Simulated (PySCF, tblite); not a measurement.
**CH7BF2Ge2: geometry, infrared bands and NMR shifts**

What infrared bands and NMR shifts should CH7BF2Ge2 (`F[B](F)[GeH2][CH2][GeH3]`) show?

Computed with tblite 0.8.0 and PySCF 2.14.0, with density-fitted response routines of our own, on a single molecule in the gas phase. Atoms count from 0, in the outputs and in this text.

### 1 The molecule as given

13 atoms, charge 0, multiplicity 1; geometry from: force field or distance geometry start.

Bonds of the start (Å): F0–B1 1.46, B1–F2 1.44, B1–Ge3 2.01, Ge3–C4 1.94, C4–Ge5 1.94, Ge3–H6 1.55, Ge3–H7 1.57, C4–H8 1.12, C4–H9 1.13, Ge5–H10 1.53, Ge5–H11 1.55, Ge5–H12 1.55.

### 2 Optimising the geometry with GFN2-xTB

What the job is given:

```
{"job": {"kind": "relax", "xc": "GFN2-xTB", "basis": "xTB"}, "charge": 0, "multiplicity": 1}
F     -0.295800     2.290100    -0.562100
B     -1.300600     1.440800     0.078500
F     -2.563100     2.039200     0.419200
Ge    -1.354900    -0.539500    -0.283700
C      0.490500    -1.117000    -0.359500
Ge     1.719000     0.132200     0.482300
H     -2.126900    -0.880800    -1.577900
H     -2.067700    -1.206800     0.947700
H      0.548100    -2.119100     0.133600
H      0.761200    -1.263700    -1.442000
H      1.045000     1.379300     1.058900
H      2.345800    -0.667400     1.659100
H      2.795000     0.513100    -0.571600
```

Command:

```
$ OMP_NUM_THREADS=1 python probes_run.py task.json out
```

The driver reads the jobs from task.json and runs them one after another.

The program printed:

```text
step      E/eV     max force
  0    -552.05833    3.557
  1    -552.55923    2.431
  2    -552.75752    2.949
  3    -552.86672    1.138
  4    -552.94145    0.666
  5    -552.98945    0.975
  6    -553.00733    0.699
  7    -553.02691    0.422
  8    -553.03826    0.376
  9    -553.05249    0.383
 10    -553.06112    0.285
 11    -553.06753    0.213
 12    -553.07174    0.177
 13    -553.07541    0.204
 14    -553.07885    0.206
 15    -553.08167    0.120
 16    -553.08362    0.119
 17    -553.08541    0.133
 18    -553.08775    0.201
 19    -553.09050    0.207
 20    -553.09271    0.128
 21    -553.09395    0.086
 22    -553.09473    0.078
 23    -553.09553    0.092
 24    -553.09646    0.102
 25    -553.09746    0.082
 26    -553.09853    0.102
 27    -553.09973    0.105
 28    -553.10091    0.088
 29    -553.10174    0.071
 30    -553.10217    0.069
 31    -553.10249    0.057
 32    -553.10289    0.055
 33    -553.10339    0.073
 34    -553.10389    0.062
 35    -553.10424    0.044
 36    -553.10455    0.044
 37    -553.10494    0.060
 38    -553.10549    0.089
 39    -553.10622    0.097
 40    -553.10696    0.074
 41    -553.10767    0.071
 42    -553.10853    0.084
 43    -553.10983    0.107
 44    -553.11175    0.144
 45    -553.11391    0.141
 46    -553.11589    0.109
 47    -553.11730    0.099
 48    -553.11826    0.110
 49    -553.11916    0.111
 50    -553.12016    0.074
 51    -553.12137    0.095
 52    -553.12302    0.128
 53    -553.12457    0.114
 54    -553.12555    0.064
 55    -553.12554    0.095
 56    -553.12620    0.049
 57    -553.12640    0.047
 58    -553.12732    0.053
 59    -553.12766    0.050
 60    -553.12807    0.045
 61    -553.12828    0.045
 62    -553.12866    0.061
 63    -553.12938    0.105
 64    -553.13094    0.197
 65    -553.13259    0.247
 66    -553.13533    0.194
 67    -553.13790    0.089
 68    -553.13868    0.084
 69    -553.13934    0.098
 70    -553.13937    0.155
 71    -553.14053    0.091
 72    -553.14106    0.073
 73    -553.14289    0.105
 74    -553.14402    0.106
 75    -553.14585    0.101
 76    -553.14690    0.113
 77    -553.14766    0.086
 78    -553.14852    0.109
 79    -553.14941    0.108
 80    -553.15019    0.127
 81    -553.15094    0.112
 82    -553.15177    0.080
 83    -553.15257    0.066
 84    -553.15308    0.044
 85    -553.15337    0.043
 86    -553.15372    0.097
 87    -553.15433    0.088
 88    -553.15576    0.105
 89    -553.15839    0.177
 90    -553.16001    0.203
 91    -553.16142    0.124
 92    -553.16257    0.072
 93    -553.16331    0.113
 94    -553.16421    0.109
 95    -553.16588    0.131
 96    -553.16757    0.115
 97    -553.16900    0.126
 98    -553.17001    0.118
 99    -553.17073    0.122
100    -553.17106    0.160
101    -553.17202    0.075
102    -553.17312    0.084
103    -553.17469    0.066
104    -553.17568    0.081
105    -553.17645    0.129
106    -553.17767    0.160
107    -553.17967    0.093
108    -553.18241    0.112
109    -553.18164    0.349
110    -553.18341    0.192
111    -553.18471    0.094
112    -553.18507    0.043
113    -553.18523    0.047
114    -553.18542    0.047
115    -553.18564    0.037
116    -553.18585    0.046
117    -553.18612    0.044
118    -553.18635    0.031
119    -553.18651    0.029
120    -553.18661    0.029
121    -553.18667    0.025
122    -553.18671    0.022
123    -553.18673    0.011
124    -553.18674    0.009
```

Along the way: (not every step is listed)

```tsv
step	energy from step 0 (eV)	largest force (eV/Å)
0	0.0000	3.5569
1	-0.5009	2.4307
2	-0.6992	2.9489
3	-0.8084	1.1382
4	-0.8831	0.6656
5	-0.9311	0.9751
6	-0.9490	0.6991
7	-0.9686	0.4223
8	-0.9799	0.3758
19	-1.0322	0.2069
30	-1.0438	0.0694
41	-1.0493	0.0705
52	-1.0647	0.1277
63	-1.0711	0.1051
74	-1.0857	0.1063
85	-1.0950	0.0433
96	-1.1092	0.1151
107	-1.1213	0.0932
118	-1.1280	0.0310
119	-1.1282	0.0287
120	-1.1283	0.0287
121	-1.1283	0.0254
122	-1.1284	0.0216
123	-1.1284	0.0113
124	-1.1284	0.0085
```

Distances of close pairs at the start and the end, largest changes first:

```tsv
bond	before (Å)	after (Å)	change (Å)
F0–B1	1.463	1.319	-0.144
B1–F2	1.438	1.313	-0.125
Ge3–H7	1.572	1.502	-0.069
Ge5–H12	1.554	1.491	-0.063
Ge5–H11	1.555	1.502	-0.053
Ge3–C4	1.935	1.976	+0.041
Ge3–H6	1.545	1.504	-0.041
Ge5–H10	1.530	1.493	-0.037
```

The next job starts from the end point, and lists it.

### 3 Vibrational analysis with GFN2-xTB

What the job is given:

```
{"job": {"kind": "ir", "xc": "GFN2-xTB", "basis": "xTB"}, "charge": 0, "multiplicity": 1}
F     -0.367586     2.273287     0.046321
B     -1.409399     1.565938    -0.347824
F     -2.400863     2.297561    -0.800483
Ge    -1.393634    -0.445078    -0.202668
C      0.447118    -1.143967    -0.371108
Ge     1.747689    -0.004070     0.575337
H     -2.303317    -1.157172    -1.166285
H     -1.911810    -0.878459     1.139404
H      0.492243    -2.157374     0.026235
H      0.727067    -1.202786    -1.423362
H      1.231178     0.445356     1.902279
H      3.004068    -0.786931     0.827507
H      2.132856     1.194183    -0.223081
```

The program printed:

```text
mode    cm-1     km/mol
  1      24.4      0.12
  2      42.4      0.54
  3      73.2      1.76
  4     117.8      1.30
  5     179.4      0.69
  6     201.9      8.35
  7     282.5     18.36
  8     310.4     34.81
  9     421.9      3.16
 10     453.7     28.40
 11     466.9     15.54
 12     542.8     27.34
 13     564.5     35.81
 14     620.2     63.20
 15     651.0    182.58
 16     687.9    152.68
 17     729.3    212.98
 18     787.8    347.11
 19     856.9    102.71
 20     871.8     80.54
 21     877.1    169.55
 22     993.2      5.36
 23    1080.4     54.32
 24    1181.6    217.38
 25    1251.7    340.52
 26    1421.4      0.91
 27    1968.6    195.44
 28    1974.4    374.82
 29    2017.7    424.73
 30    2060.0    435.24
 31    2096.3    466.02
 32    2952.8     27.66
 33    2967.5     16.03
```

The strongest bands and the atoms that carry them (share of the mass-weighted mode):

```tsv
cm⁻¹	km/mol	atoms
729	213.0	H7 33 %, C4 23 %, H9 15 %, H8 14 %
788	347.1	H10 32 %, H11 29 %, H12 29 %
1182	217.4	B1 65 %, F0 26 %
1252	340.5	B1 71 %, F2 24 %
1974	374.8	H11 61 %, H10 16 %, H12 11 %
2018	424.7	H7 63 %, H6 34 %
2060	435.2	H10 53 %, H11 29 %, H12 16 %
2096	466.0	H12 70 %, H10 27 %
```

### 4 Shielding tensors: PBE0/pcSseg-1

The job, as its differences from that of step 3:

```diff
@@ -1,2 +1,2 @@
-{"job": {"kind": "ir", "xc": "GFN2-xTB", "basis": "xTB"}, "charge": 0, "multiplicity": 1}
+{"job": {"kind": "nmr", "xc": "PBE0", "basis": "pcSseg-1"}, "charge": 0, "multiplicity": 1}
 F     -0.367586     2.273287     0.046321
```

Method: GIAO PBE0/pcSseg-1 NMR shielding, non-relativistic, gas phase.

The program printed:

```text
coarse grid: 53096 points
cycle   1  E = -4419.5598734510  dE = -8.696e-01  |g| = 1.327e+00  |ddm| = 3.427e+00
cycle   2  E = -4419.4485792451  dE =  1.113e-01  |g| = 1.498e+00  |ddm| = 1.263e+00
cycle   3  E = -4419.6952035747  dE = -2.466e-01  |g| = 1.824e-01  |ddm| = 8.496e-01
cycle   4  E = -4419.7002794791  dE = -5.076e-03  |g| = 6.484e-02  |ddm| = 1.264e-01
cycle   5  E = -4419.7007435036  dE = -4.640e-04  |g| = 5.633e-03  |ddm| = 3.621e-02
cycle   6  E = -4419.7007484665  dE = -4.963e-06  |g| = 2.520e-03  |ddm| = 6.990e-03
final grid: 109304 points
cycle   7  E = -4419.7008069427  dE =  1.197e-06  |g| = 3.886e-03  |ddm| = 4.037e-03
cycle   8  E = -4419.7008035765  dE =  3.366e-06  |g| = 6.177e-03  |ddm| = 5.454e-03
cycle   9  E = -4419.7008093088  dE = -5.732e-06  |g| = 1.773e-04  |ddm| = 3.213e-03
cycle  10  E = -4419.7008093181  dE = -9.333e-09  |g| = 3.618e-05  |ddm| = 2.170e-04
cycle  11  E = -4419.7008093183  dE = -1.128e-10  |g| = 4.693e-06  |ddm| = 1.824e-05
converged SCF energy = -4419.7008093183

GIAO shielding tensors (ppm)
atom      isotropic    diamagn.    paramagn.     s11        s22        s33       span
  0 F      182.513     471.305    -288.792    -35.798    251.111    332.226    368.024
  1 B       67.812     193.438    -125.626     36.811     79.448     87.177     50.366
  2 F      188.617     464.996    -276.379    -28.507    260.221    334.136    362.643
  3 Ge    1605.176    2758.039   -1152.863   1485.147   1576.319   1754.062    268.916
  4 C      204.298     254.878     -50.580    200.364    203.855    208.676      8.312
  5 Ge    1554.291    2756.036   -1201.744   1488.316   1506.039   1668.519    180.203
  6 H       27.956      29.342      -1.386     20.614     22.470     40.783     20.169
  7 H       28.158      29.954      -1.796     21.514     23.197     39.765     18.251
  8 H       31.549      31.132       0.418     24.554     28.897     41.197     16.643
  9 H       31.695      31.511       0.185     25.248     28.891     40.946     15.698
 10 H       28.204      29.953      -1.749     21.335     24.392     38.885     17.550
 11 H       27.932      29.000      -1.068     20.675     22.370     40.752     20.077
 12 H       27.953      29.819      -1.866     20.994     23.733     39.133     18.138
```

It took 51 s on 1 thread of Arm Neoverse N1, shared host; peak memory 0.9 GiB.

Shifts follow as δ = σ(reference) − σ, with reference shieldings (ppm) from runs at the same level and on the same kind of geometry: ¹H TMS 31.72, ¹³C TMS 186.9, ¹⁹F CFCl3 170.9, ¹¹B BF3·OEt2 100.1, ⁷³Ge GeMe4 1331. The references are single molecules in the gas phase, so shifts against H2O, NH3, PH3, H3PO4 or CFCl3 are not on the usual liquid scales and can be off by tens of ppm. Atoms listed in one row are averaged.

```tsv
atoms	environment	σ (ppm)	δ (ppm)
C4	sp3 CH2 bonded to 2 Ge	204.3	-17.4
H10, H11, H12	hydrogen on a germanium bonded to C	28.03	3.69
H6, H7	hydrogen on a germanium bonded to C, B	28.06	3.66
H8, H9	hydrogen on an sp3 CH2 bonded to 2 Ge	31.62	0.09
F0, F2	fluorine bonded to B	185.6	-14.6
B1	boron bonded to 2 F, Ge	67.8	32.3
Ge5	germanium bonded to C, 3 H	1554	-223
Ge3	germanium bonded to C, B, 2 H	1605	-274
```

The run also stored atomic charges by several schemes (e):

```tsv
atoms	Mulliken	IAO	Hirshfeld	ESP fit
F0, F2	-0.27	-0.30	-0.13	-0.26
B1	0.67	0.51	0.23	0.58
Ge3	0.05	0.44	0.25	0.08
C4	-0.75	-0.74	-0.23	-0.29
Ge5	0.24	0.48	0.29	0.27
```

Mayer bond orders: F0–B1 1.09, B1–F2 1.14, B1–Ge3 0.93, Ge3–C4 0.94, C4–Ge5 0.92.

### 5 Outcome

| quantity | value |
| --- | --- |
| strongest single infrared mode (GFN2-xTB) | 2096 cm⁻¹, 466 km/mol |
| zero-point energy (GFN2-xTB) | 45.4 kcal/mol |
| ¹³C shifts against TMS (PBE0/pcSseg-1) | -17.4 ppm |
| ¹H shifts against TMS (PBE0/pcSseg-1, means over atoms taken as alike) | 3.69, 3.66, 0.09 ppm |
| ¹⁹F shifts against CFCl3 (PBE0/pcSseg-1, means over atoms taken as alike) | -14.6 ppm |
| ¹¹B shifts against BF3·OEt2 (PBE0/pcSseg-1) | 32.3 ppm |
| ⁷³Ge shifts against GeMe4 (PBE0/pcSseg-1) | -223, -274 ppm |

What this shows: Relaxing lowered the energy by 1.128 eV in 124 steps; the close pair that moved most is F0–B1, from 1.463 to 1.319 Å. All 33 modes are real, so the xTB geometry is a minimum. The strongest single mode, at 2096 cm⁻¹, moves mainly H12. GFN2-xTB is a fitted tight-binding method: band positions and strengths are rough. Its intensities can rank the bands wrongly. At PBE0/pcSseg-1: Shielding is most anisotropic at F0, F2 (span 365 ppm, paramagnetic term -283 ppm). Spin-orbit coupling is left out, which matters for shieldings and couplings at and beside the heavy atoms.
